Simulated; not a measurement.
## C2H7BOSi, SMILES CC1B[SiH2]O1: vertical energies of changing the electron count, step by step

Program: the program's Python interface.

Notebook, run cell by cell (the value of a cell's last expression is shown):

```python
import dft as az
from ase import Atoms


def energy(molecule, charge=0, unpaired=0):
    calc = (
        molecule.calculation()
        .basis(gaussian="def2-SVPD")
        .correlation("mp2")
    )
    if charge:
        calc = calc.charge(charge)
    if unpaired:
        calc = calc.spin("collinear", total=unpaired)
    return calc.run(threads=1, backend="cpu").report["free_energy_ev"]
```

```python
atoms = Atoms(["C", "C", "B", "Si", "O", "H", "H", "H", "H", "H", "H", "H"], positions=[
    (-1.4045, 0.7367, -0.1953),
    (-0.2363, -0.0284, -0.6484),
    (0.086, -1.2133, 0.3772),
    (1.8241, -0.2154, 0.4952),
    (0.9311, 0.7633, -0.6304),
    (-1.2963, 1.228, 0.8043),
    (-2.3282, 0.1354, -0.1886),
    (-1.5881, 1.6294, -0.9298),
    (-0.3836, -0.4178, -1.6278),
    (-0.376, -2.1917, 0.851),
    (1.9359, 0.4315, 1.8206),
    (2.9127, -0.913, -0.0939),
])
c2h7bosi = az.Crystal.molecule_from_ase(atoms)
```

```python
parent = energy(c2h7bosi, 0, 0)
cation = energy(c2h7bosi, 1, 1)
print(f"E(N)   = {parent:.5f} eV")
print(f"E(N-1) = {cation:.5f} eV  (1 unpaired)")
print(f"vertical ionisation energy {cation - parent:.3f} eV")
anion = energy(c2h7bosi, -1, 1)
print(f"E(N+1) = {anion:.5f} eV  (1 unpaired)")
print(f"vertical electron affinity {parent - anion:.3f} eV" + ("" if anion < parent else " (unbound in this basis)"))
print(f"fundamental gap IP - EA = {cation + anion - 2 * parent:.3f} eV")
```

    E(N)   = -12753.64435 eV
    E(N-1) = -12744.60690 eV  (1 unpaired)
    vertical ionisation energy 9.037 eV
    E(N+1) = -12753.79346 eV  (1 unpaired)
    vertical electron affinity 0.149 eV
    fundamental gap IP - EA = 8.888 eV

At this unrelaxed geometry removing an electron costs 9.04 eV and adding one releases 0.15 eV.

Notes:
- Total energies depend on the basis set; only differences at equal settings carry meaning.
- The geometry is a force-field or estimated start, not a minimum of this method, and the basis set is short of its limit. All parts are taken at fixed geometry, without zero-point energy. At an unrelaxed start these energies can be a whole eV from those at the minimum, and a small affinity can change sign.
- Timing: 23 s on 1 thread of Intel(R) Xeon(R) 6975P-C (Granite Rapids) (shared host), peak memory 0.55 GiB.
